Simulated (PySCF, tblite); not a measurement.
# C₂HSb: diradical character, part 2 of 3

tblite 0.8.0 and PySCF 2.14.0. Atoms count from 0. The steps go on from the part before.

### Step 11. Diradical character: wB97X/def2-SVPD, geometry of multiplicity 3

The job: settings as JSON, then the geometry in Å.

```
{"job": {"kind": "bs", "xc": "wB97X", "basis": "def2-SVPD", "rks": true, "grid": 1, "x2c": false}, "charge": 0, "high_spin_multiplicity": 3}
Sb     2.413573     0.099012    -0.494730
C      0.370017     0.019549    -0.271641
C     -0.847344    -0.032372    -0.135193
H     -1.915677    -0.076643    -0.015744
```

With the program's defaults for keys left out, this is: wB97X/def2-SVPD high-spin, broken-symmetry and restricted single points, gas phase.

The log of the run:

```text
high-spin state, multiplicity 3
final grid: 20864 points
cycle   1  E = -314.5720233721  dE = -2.315e+01  |g| = 1.925e+00  |ddm| = 8.201e+00
cycle   2  E = -309.1177534263  dE =  5.454e+00  |g| = 3.171e+00  |ddm| = 1.325e+01
cycle   3  E = -316.6565061198  dE = -7.539e+00  |g| = 4.902e-01  |ddm| = 1.218e+01
cycle   4  E = -316.7760689791  dE = -1.196e-01  |g| = 4.485e-01  |ddm| = 1.729e+00
cycle   5  E = -316.8894348807  dE = -1.134e-01  |g| = 1.371e-01  |ddm| = 6.605e-01
cycle   6  E = -316.9055718819  dE = -1.614e-02  |g| = 8.485e-02  |ddm| = 3.059e-01
cycle   7  E = -316.9136175685  dE = -8.046e-03  |g| = 2.105e-02  |ddm| = 2.406e-01
cycle   8  E = -316.9145259734  dE = -9.084e-04  |g| = 8.014e-03  |ddm| = 1.129e-01
cycle   9  E = -316.9146213609  dE = -9.539e-05  |g| = 2.128e-03  |ddm| = 3.585e-02
cycle  10  E = -316.9146358613  dE = -1.450e-05  |g| = 1.086e-03  |ddm| = 1.127e-02
cycle  11  E = -316.9146418942  dE = -6.033e-06  |g| = 5.743e-04  |ddm| = 6.586e-03
cycle  12  E = -316.9146440750  dE = -2.181e-06  |g| = 2.633e-04  |ddm| = 5.147e-03
cycle  13  E = -316.9146444763  dE = -4.012e-07  |g| = 1.060e-04  |ddm| = 2.378e-03
cycle  14  E = -316.9146445262  dE = -4.994e-08  |g| = 3.639e-05  |ddm| = 8.044e-04
cycle  15  E = -316.9146445306  dE = -4.428e-09  |g| = 1.488e-05  |ddm| = 2.267e-04
converged SCF energy = -316.9146445306

broken-symmetry state, M_S = 0, start: spins of the second site flipped
final grid: 20864 points
cycle   1  E = -316.9074071662  dE = -2.557e-03  |g| = 1.328e-02  |ddm| = 1.556e-01
cycle   2  E = -316.9077251372  dE = -3.180e-04  |g| = 6.334e-03  |ddm| = 2.677e-02
cycle   3  E = -316.9078146203  dE = -8.948e-05  |g| = 5.112e-03  |ddm| = 2.130e-02
cycle   4  E = -316.9078451651  dE = -3.054e-05  |g| = 2.257e-03  |ddm| = 1.092e-02
cycle   5  E = -316.9078602938  dE = -1.513e-05  |g| = 1.318e-03  |ddm| = 7.494e-03
cycle   6  E = -316.9078650972  dE = -4.803e-06  |g| = 3.284e-04  |ddm| = 5.031e-03
cycle   7  E = -316.9078656198  dE = -5.226e-07  |g| = 1.337e-04  |ddm| = 1.902e-03
cycle   8  E = -316.9078656807  dE = -6.087e-08  |g| = 2.389e-05  |ddm| = 7.360e-04
cycle   9  E = -316.9078656830  dE = -2.344e-09  |g| = 5.061e-06  |ddm| = 1.564e-04
converged SCF energy = -316.9078656830

<S^2> high spin = 2.0251, broken symmetry = 1.0136
E(HS) - E(BS) = -1487.79 cm-1
J_noodleman = 1487.79 cm-1
J_unprojected = 743.89 cm-1
J_yamaguchi = 1470.85 cm-1

restricted closed-shell singlet
final grid: 20864 points
cycle   1  E = -316.8799427742  dE = -2.482e-03  |g| = 1.643e-02  |ddm| = 3.490e-01
cycle   2  E = -316.8801956289  dE = -2.529e-04  |g| = 8.440e-03  |ddm| = 7.923e-02
cycle   3  E = -316.8802472679  dE = -5.164e-05  |g| = 5.916e-03  |ddm| = 2.582e-02
cycle   4  E = -316.8802724594  dE = -2.519e-05  |g| = 2.677e-03  |ddm| = 1.675e-02
cycle   5  E = -316.8802781185  dE = -5.659e-06  |g| = 1.077e-03  |ddm| = 7.259e-03
cycle   6  E = -316.8802797785  dE = -1.660e-06  |g| = 3.331e-04  |ddm| = 3.885e-03
cycle   7  E = -316.8802798971  dE = -1.185e-07  |g| = 8.316e-05  |ddm| = 1.265e-03
cycle   8  E = -316.8802799071  dE = -1.002e-08  |g| = 1.528e-05  |ddm| = 3.925e-04
cycle   9  E = -316.8802799075  dE = -4.305e-10  |g| = 3.971e-06  |ddm| = 6.929e-05
converged SCF energy = -316.8802799075
```

Wall time 5.7 s (1 thread of Intel Xeon Platinum 8488C, shared host); peak memory 0.43 GiB.

Key values:

```tsv
quantity	value
J (Yamaguchi)	1471 cm⁻¹
low less high spin, projected	8.5 kcal/mol
closed shell less high spin (no spin gap: the broken-symmetry state lies far lower)	21.6 kcal/mol
```

### Step 12. Diradical character: LC-wPBE/def2-SVPD, other SCF options, geometry of multiplicity 3

The job: settings as JSON, then the geometry in Å.

```
{"job": {"kind": "bs", "xc": "LC-wPBE", "basis": "def2-SVPD", "rks": true, "grid": 1, "scf": {"guess": "atom", "max_cycle": 69}, "x2c": false}, "charge": 0, "high_spin_multiplicity": 3}
Sb     2.413573     0.099012    -0.494730
C      0.370017     0.019549    -0.271641
C     -0.847344    -0.032372    -0.135193
H     -1.915677    -0.076643    -0.015744
```

With the program's defaults for keys left out, this is: LC-wPBE/def2-SVPD high-spin, broken-symmetry and restricted single points, gas phase.

The log of the run:

```text
high-spin state, multiplicity 3
final grid: 20864 points
cycle   1  E = -316.7426187391  dE =  4.288e-01  |g| = 4.180e-01  |ddm| = 3.071e+00
cycle   2  E = -316.7802682453  dE = -3.765e-02  |g| = 3.544e-01  |ddm| = 1.254e+00
cycle   3  E = -316.8639842959  dE = -8.372e-02  |g| = 3.568e-02  |ddm| = 5.490e-01
cycle   4  E = -316.8669958950  dE = -3.012e-03  |g| = 1.340e-02  |ddm| = 1.964e-01
cycle   5  E = -316.8673903288  dE = -3.944e-04  |g| = 6.598e-03  |ddm| = 5.864e-02
cycle   6  E = -316.8674561400  dE = -6.581e-05  |g| = 4.520e-03  |ddm| = 3.281e-02
cycle   7  E = -316.8674727840  dE = -1.664e-05  |g| = 1.152e-03  |ddm| = 1.006e-02
cycle   8  E = -316.8674768928  dE = -4.109e-06  |g| = 7.658e-04  |ddm| = 5.897e-03
cycle   9  E = -316.8674805933  dE = -3.700e-06  |g| = 4.038e-04  |ddm| = 6.740e-03
cycle  10  E = -316.8674819237  dE = -1.330e-06  |g| = 1.283e-04  |ddm| = 5.651e-03
cycle  11  E = -316.8674820277  dE = -1.040e-07  |g| = 4.210e-05  |ddm| = 1.722e-03
cycle  12  E = -316.8674820309  dE = -3.280e-09  |g| = 1.719e-05  |ddm| = 2.066e-04
converged SCF energy = -316.8674820309

broken-symmetry state, M_S = 0, start: spins of the second site flipped
final grid: 20864 points
cycle   1  E = -316.8552466233  dE = -4.113e-03  |g| = 1.943e-02  |ddm| = 9.286e-02
cycle   2  E = -316.8558727114  dE = -6.261e-04  |g| = 8.651e-03  |ddm| = 3.441e-02
cycle   3  E = -316.8560759307  dE = -2.032e-04  |g| = 4.229e-03  |ddm| = 2.473e-02
cycle   4  E = -316.8561073181  dE = -3.139e-05  |g| = 3.225e-03  |ddm| = 1.013e-02
cycle   5  E = -316.8561427040  dE = -3.539e-05  |g| = 1.332e-03  |ddm| = 1.217e-02
cycle   6  E = -316.8561506180  dE = -7.914e-06  |g| = 4.501e-04  |ddm| = 6.410e-03
cycle   7  E = -316.8561518126  dE = -1.195e-06  |g| = 1.504e-04  |ddm| = 3.272e-03
cycle   8  E = -316.8561518941  dE = -8.150e-08  |g| = 3.777e-05  |ddm| = 6.391e-04
cycle   9  E = -316.8561518988  dE = -4.645e-09  |g| = 3.985e-06  |ddm| = 2.123e-04
converged SCF energy = -316.8561518988

<S^2> high spin = 2.0358, broken symmetry = 1.0238
E(HS) - E(BS) = -2486.68 cm-1
J_noodleman = 2486.68 cm-1
J_unprojected = 1243.34 cm-1
J_yamaguchi = 2457.10 cm-1

restricted closed-shell singlet
final grid: 20864 points
cycle   1  E = -316.7075678837  dE =  4.639e-01  |g| = 5.814e-01  |ddm| = 4.343e+00
cycle   2  E = -316.7250903909  dE = -1.752e-02  |g| = 5.319e-01  |ddm| = 1.716e+00
cycle   3  E = -316.8189712112  dE = -9.388e-02  |g| = 4.180e-02  |ddm| = 7.877e-01
cycle   4  E = -316.8205579750  dE = -1.587e-03  |g| = 2.039e-02  |ddm| = 2.196e-01
cycle   5  E = -316.8207959598  dE = -2.380e-04  |g| = 1.139e-02  |ddm| = 6.081e-02
cycle   6  E = -316.8208883934  dE = -9.243e-05  |g| = 4.150e-03  |ddm| = 3.432e-02
cycle   7  E = -316.8209244315  dE = -3.604e-05  |g| = 1.215e-03  |ddm| = 2.415e-02
cycle   8  E = -316.8209268953  dE = -2.464e-06  |g| = 4.289e-04  |ddm| = 6.155e-03
cycle   9  E = -316.8209272570  dE = -3.617e-07  |g| = 1.125e-04  |ddm| = 1.956e-03
cycle  10  E = -316.8209272798  dE = -2.273e-08  |g| = 1.977e-05  |ddm| = 5.873e-04
cycle  11  E = -316.8209272803  dE = -4.909e-10  |g| = 3.845e-06  |ddm| = 1.205e-04
converged SCF energy = -316.8209272803
```

It took 8.1 s on 1 thread of Intel Xeon Platinum 8488C, shared host; peak memory 0.43 GiB.

In short:

```tsv
quantity	value
J (Yamaguchi)	2457 cm⁻¹
low less high spin, projected	14.3 kcal/mol
closed shell less high spin (no spin gap: the broken-symmetry state lies far lower)	29.2 kcal/mol
```

### Step 13. Diradical character (C2HSb (quartet)): HF/def2-TZVP, geometry of multiplicity 3

The job: settings as JSON, then the geometry in Å.

```
{"job": {"kind": "bs", "xc": "HF", "basis": "def2-TZVP", "rks": true, "grid": 1}, "charge": 0, "high_spin_multiplicity": 4}
Sb     2.413573     0.099012    -0.494730
C      0.370017     0.019549    -0.271641
C     -0.847344    -0.032372    -0.135193
H     -1.915677    -0.076643    -0.015744
```

With the program's defaults for keys left out, this is: HF/def2-TZVP high-spin, broken-symmetry and restricted single points, gas phase.

The log of the run:

```text
RuntimeError: Electron number 36 and spin 3 are not consistent
Note mol.spin = 2S = Nalpha - Nbeta, not 2S+1
```

Hardware: 1 thread of Intel Xeon Platinum 8488C, shared host.

Diagnosis: Charge and multiplicity don't fit the number of electrons: an even count needs an odd multiplicity, and the reverse. Cure: mend the charge or the multiplicity.

### Step 14. Diradical character: CASSCF and SC-NEVPT2/def2-TZVP (2,2), geometry of multiplicity 1

The job: settings as JSON, then the geometry in Å.

```
{"job": {"kind": "cas", "basis": "def2-TZVP", "active": "magnetic"}, "charge": 0, "high_spin_multiplicity": 3}
Sb     2.411190     0.098682    -0.494813
C      0.370787     0.018761    -0.271369
C     -0.846572    -0.032273    -0.135130
H     -1.914836    -0.075624    -0.015996
```

With the program's defaults for keys left out, this is: CASSCF and SC-NEVPT2/def2-TZVP spin states, gas phase.

The log of the run:

```text
start orbitals: natural orbitals of the high-spin HF determinant (converged)
active space: 2 electrons in 2 orbitals, 17 closed; orbitals optimised for multiplicities 3 1
macro   0  E = -315.5146081549  dE =  0.000e+00  |g| = 9.090e-02
macro   1  E = -315.5175443533  dE = -2.936e-03  |g| = 3.298e-02
macro   2  E = -315.5182298334  dE = -6.855e-04  |g| = 1.653e-02
macro   3  E = -315.5182766825  dE = -4.685e-05  |g| = 9.871e-03
macro   4  E = -315.5182870382  dE = -1.036e-05  |g| = 3.755e-03
macro   5  E = -315.5182879371  dE = -8.989e-07  |g| = 1.068e-03
macro   6  E = -315.5182879991  dE = -6.201e-08  |g| = 1.670e-04
CASSCF converged, mean energy = -315.5182879991
2S+1 = 3  root 0  E(CAS) = -315.53509818  E(NEVPT2) = -316.14552966  occupations 1.000 1.000
2S+1 = 1  root 0  E(CAS) = -315.50147782  E(NEVPT2) = -316.11781450  occupations 1.000 1.000
2S+1 = 1  root 1  E(CAS) = -315.49465917  E(NEVPT2) = -316.11554969  occupations 1.000 1.000
2S+1 = 1  root 2  E(CAS) = -315.46103881  E(NEVPT2) = -316.08104515  occupations 1.000 1.000
D(spin-spin) = 0.1361 cm-1, E/D = 0.000
```

Wall time 4.1 s (1 thread of Intel Xeon Platinum 8488C, shared host); peak memory 0.43 GiB.

In short:

```tsv
quantity	value
J (CASSCF)	3689 cm⁻¹
J (NEVPT2)	3041 cm⁻¹
low less high spin (NEVPT2)	17.4 kcal/mol
diradical index y0	1.00
```

### Step 15. Diradical character: CASSCF and SC-NEVPT2/def2-TZVP (6,6), geometry of multiplicity 1

The job: settings as JSON, then the geometry in Å.

```
{"job": {"kind": "cas", "basis": "def2-TZVP", "active": "natural", "max": 8}, "charge": 0, "high_spin_multiplicity": 3}
Sb     2.411190     0.098682    -0.494813
C      0.370787     0.018761    -0.271369
C     -0.846572    -0.032273    -0.135130
H     -1.914836    -0.075624    -0.015996
```

Level: CASSCF and SC-NEVPT2/def2-TZVP spin states, gas phase.

The log of the run:

```text
start orbitals: natural orbitals of the high-spin HF determinant (converged)
active space: 6 electrons in 6 orbitals, 15 closed; orbitals optimised for multiplicities 3 1
macro   0  E = -315.5822761778  dE =  0.000e+00  |g| = 1.092e-01
macro   1  E = -315.5869958942  dE = -4.720e-03  |g| = 3.775e-02
macro   2  E = -315.5875459562  dE = -5.501e-04  |g| = 1.138e-02
macro   3  E = -315.5875626425  dE = -1.669e-05  |g| = 4.470e-03
macro   4  E = -315.5875652682  dE = -2.626e-06  |g| = 9.834e-04
macro   5  E = -315.5875653588  dE = -9.061e-08  |g| = 2.391e-04
CASSCF converged, mean energy = -315.5875653588
2S+1 = 3  root 0  E(CAS) = -315.60451796  E(NEVPT2) = -316.13798506  occupations 1.936 1.936 1.001 1.001 0.064 0.064
2S+1 = 3  root 1  E(CAS) = -315.41474985  E(NEVPT2) = -315.99118721  occupations 1.528 1.528 1.275 1.275 0.197 0.197
2S+1 = 1  root 0  E(CAS) = -315.57061275  E(NEVPT2) = -316.11118940  occupations 1.936 1.936 1.001 1.001 0.063 0.063
2S+1 = 1  root 1  E(CAS) = -315.56402649  E(NEVPT2) = -316.10916485  occupations 1.936 1.936 1.001 1.001 0.063 0.063
2S+1 = 1  root 2  E(CAS) = -315.53126339  E(NEVPT2) = -316.07598558  occupations 1.937 1.937 1.002 1.002 0.061 0.061
D(spin-spin) = 0.1530 cm-1, E/D = 0.000
```

Run time: 2.7 s. Hardware: 1 thread of Intel Xeon Platinum 8488C, shared host; peak memory 0.43 GiB.

From this job:

```tsv
quantity	value
J (CASSCF)	3721 cm⁻¹
J (NEVPT2)	2940 cm⁻¹
low less high spin (NEVPT2)	16.8 kcal/mol
diradical index y0	1.00
```

### Step 16. Diradical character: CASSCF and SC-NEVPT2/def2-TZVP (6,6), geometry of multiplicity 1

The job: settings as JSON, then the geometry in Å.

```
{"job": {"kind": "cas", "basis": "def2-TZVP", "active": "natural", "max": 6, "thr": 0.006, "orbitals": "low"}, "charge": 0, "high_spin_multiplicity": 3}
Sb     2.411190     0.098682    -0.494813
C      0.370787     0.018761    -0.271369
C     -0.846572    -0.032273    -0.135130
H     -1.914836    -0.075624    -0.015996
```

Method: CASSCF and SC-NEVPT2/def2-TZVP spin states, gas phase.

The log of the run:

```text
start orbitals: natural orbitals of the high-spin HF determinant (converged)
active space: 6 electrons in 6 orbitals, 15 closed; orbitals optimised for multiplicities 1
macro   0  E = -315.5633651628  dE =  0.000e+00  |g| = 1.507e-01
macro   1  E = -315.5708101629  dE = -7.445e-03  |g| = 4.328e-02
macro   2  E = -315.5714628007  dE = -6.526e-04  |g| = 1.260e-02
macro   3  E = -315.5714870463  dE = -2.425e-05  |g| = 4.873e-03
macro   4  E = -315.5714908466  dE = -3.800e-06  |g| = 1.291e-03
macro   5  E = -315.5714909674  dE = -1.209e-07  |g| = 3.088e-04
macro   6  E = -315.5714909799  dE = -1.243e-08  |g| = 9.294e-05
CASSCF converged, mean energy = -315.5714909799
2S+1 = 3  root 0  E(CAS) = -315.60197549  E(NEVPT2) = -316.13716948  occupations 1.936 1.936 1.001 1.001 0.064 0.064
2S+1 = 3  root 1  E(CAS) = -315.41362575  E(NEVPT2) = -315.99063359  occupations 1.528 1.528 1.279 1.279 0.193 0.193
2S+1 = 1  root 0  E(CAS) = -315.57149098  E(NEVPT2) = -316.11162958  occupations 1.936 1.936 1.001 1.001 0.063 0.063
2S+1 = 1  root 1  E(CAS) = -315.55912564  E(NEVPT2) = -316.10772554  occupations 1.936 1.936 1.001 1.001 0.063 0.063
2S+1 = 1  root 2  E(CAS) = -315.52975236  E(NEVPT2) = -316.07597241  occupations 1.937 1.937 1.002 1.002 0.061 0.061
D(spin-spin) = 0.1500 cm-1, E/D = 0.000
```

Wall time 3 s (1 thread of Intel Xeon Platinum 8488C, shared host); peak memory 0.43 GiB.

J and the spin gap of this run are not to be taken as properties: the orbitals were optimised for multiplicity 1 alone, so the other state lies too high.

### Step 17. Diradical character: HF/def2-TZVP, geometry of multiplicity 1

The job: settings as JSON, then the geometry in Å.

```
{"job": {"kind": "bs", "xc": "HF", "basis": "def2-TZVP", "rks": true, "grid": 1}, "charge": 0, "high_spin_multiplicity": 3}
Sb     2.411190     0.098682    -0.494813
C      0.370787     0.018761    -0.271369
C     -0.846572    -0.032273    -0.135130
H     -1.914836    -0.075624    -0.015996
```

Method: HF/def2-TZVP high-spin, broken-symmetry and restricted single points, gas phase.

The log of the run:

```text
high-spin state, multiplicity 3
final grid: 41832 points
cycle   1  E = -313.7344074894  dE = -3.713e+01  |g| = 1.956e+00  |ddm| = 1.702e+01
cycle   2  E = -310.3840492012  dE =  3.350e+00  |g| = 2.523e+00  |ddm| = 1.722e+01
cycle   3  E = -314.8805489356  dE = -4.496e+00  |g| = 7.542e-01  |ddm| = 1.707e+01
cycle   4  E = -315.3960140311  dE = -5.155e-01  |g| = 3.517e-01  |ddm| = 2.231e+00
cycle   5  E = -315.4927040157  dE = -9.669e-02  |g| = 1.599e-01  |ddm| = 7.801e-01
cycle   6  E = -315.5299258088  dE = -3.722e-02  |g| = 8.255e-02  |ddm| = 5.352e-01
cycle   7  E = -315.5418746357  dE = -1.195e-02  |g| = 3.611e-02  |ddm| = 2.973e-01
cycle   8  E = -315.5448076948  dE = -2.933e-03  |g| = 1.545e-02  |ddm| = 1.778e-01
cycle   9  E = -315.5453889006  dE = -5.812e-04  |g| = 1.143e-02  |ddm| = 5.489e-02
cycle  10  E = -315.5459363496  dE = -5.474e-04  |g| = 1.002e-02  |ddm| = 3.094e-02
cycle  11  E = -315.5465645875  dE = -6.282e-04  |g| = 8.476e-03  |ddm| = 3.356e-02
cycle  12  E = -315.5475190177  dE = -9.544e-04  |g| = 4.524e-03  |ddm| = 7.213e-02
cycle  13  E = -315.5477323639  dE = -2.133e-04  |g| = 1.538e-03  |ddm| = 4.660e-02
cycle  14  E = -315.5477360894  dE = -3.726e-06  |g| = 1.007e-03  |ddm| = 8.785e-03
cycle  15  E = -315.5477416129  dE = -5.523e-06  |g| = 5.611e-04  |ddm| = 6.315e-03
cycle  16  E = -315.5477429069  dE = -1.294e-06  |g| = 3.210e-04  |ddm| = 2.301e-03
cycle  17  E = -315.5477434034  dE = -4.966e-07  |g| = 1.767e-04  |ddm| = 1.198e-03
cycle  18  E = -315.5477435315  dE = -1.281e-07  |g| = 8.677e-05  |ddm| = 7.489e-04
cycle  19  E = -315.5477435604  dE = -2.888e-08  |g| = 3.818e-05  |ddm| = 3.335e-04
cycle  20  E = -315.5477435653  dE = -4.884e-09  |g| = 1.388e-05  |ddm| = 1.547e-04
converged SCF energy = -315.5477435653

broken-symmetry state, M_S = 0, start: spins of the second site flipped
final grid: 20864 points
cycle   1  E = -315.5262306299  dE = -1.162e-02  |g| = 3.873e-02  |ddm| = 1.432e-01
cycle   2  E = -315.5285004525  dE = -2.270e-03  |g| = 1.896e-02  |ddm| = 6.658e-02
cycle   3  E = -315.5293288859  dE = -8.284e-04  |g| = 7.583e-03  |ddm| = 5.329e-02
cycle   4  E = -315.5294388302  dE = -1.099e-04  |g| = 5.835e-03  |ddm| = 1.103e-02
cycle   5  E = -315.5295636778  dE = -1.248e-04  |g| = 4.168e-03  |ddm| = 1.339e-02
cycle   6  E = -315.5296624069  dE = -9.873e-05  |g| = 2.703e-03  |ddm| = 1.266e-02
cycle   7  E = -315.5297281233  dE = -6.572e-05  |g| = 6.829e-04  |ddm| = 1.938e-02
cycle   8  E = -315.5297303738  dE = -2.251e-06  |g| = 2.471e-04  |ddm| = 3.860e-03
cycle   9  E = -315.5297305182  dE = -1.444e-07  |g| = 4.768e-05  |ddm| = 1.098e-03
cycle  10  E = -315.5297305222  dE = -3.984e-09  |g| = 1.334e-05  |ddm| = 1.784e-04
converged SCF energy = -315.5297305222

<S^2> high spin = 2.2399, broken symmetry = 1.0697
E(HS) - E(BS) = -3953.41 cm-1
J_noodleman = 3953.41 cm-1
J_unprojected = 1976.70 cm-1
J_yamaguchi = 3378.46 cm-1

restricted closed-shell singlet
final grid: 20864 points
cycle   1  E = -315.4843156865  dE = -4.952e-03  |g| = 2.450e-02  |ddm| = 2.394e-01
cycle   2  E = -315.4848277212  dE = -5.120e-04  |g| = 1.169e-02  |ddm| = 1.180e-01
cycle   3  E = -315.4849930083  dE = -1.653e-04  |g| = 6.832e-03  |ddm| = 3.929e-02
cycle   4  E = -315.4850475481  dE = -5.454e-05  |g| = 3.926e-03  |ddm| = 1.729e-02
cycle   5  E = -315.4850715185  dE = -2.397e-05  |g| = 1.900e-03  |ddm| = 8.315e-03
cycle   6  E = -315.4850776711  dE = -6.153e-06  |g| = 5.751e-04  |ddm| = 6.302e-03
cycle   7  E = -315.4850783976  dE = -7.265e-07  |g| = 1.584e-04  |ddm| = 3.027e-03
cycle   8  E = -315.4850784281  dE = -3.053e-08  |g| = 5.780e-05  |ddm| = 6.699e-04
cycle   9  E = -315.4850784318  dE = -3.703e-09  |g| = 1.134e-05  |ddm| = 3.021e-04
converged SCF energy = -315.4850784318
```

It took 2.7 s on 1 thread of Intel Xeon Platinum 8488C, shared host; peak memory 0.43 GiB.

The high-spin determinant is itself spin-contaminated (⟨S²⟩ 2.24 against 2.00), which the projection doesn't allow for.

Key values:

```tsv
quantity	value
J (Yamaguchi)	3378 cm⁻¹
low less high spin, projected	21.6 kcal/mol
closed shell less high spin (no spin gap: the broken-symmetry state lies far lower)	39.3 kcal/mol
```

(Continued in part 3 of 3.)
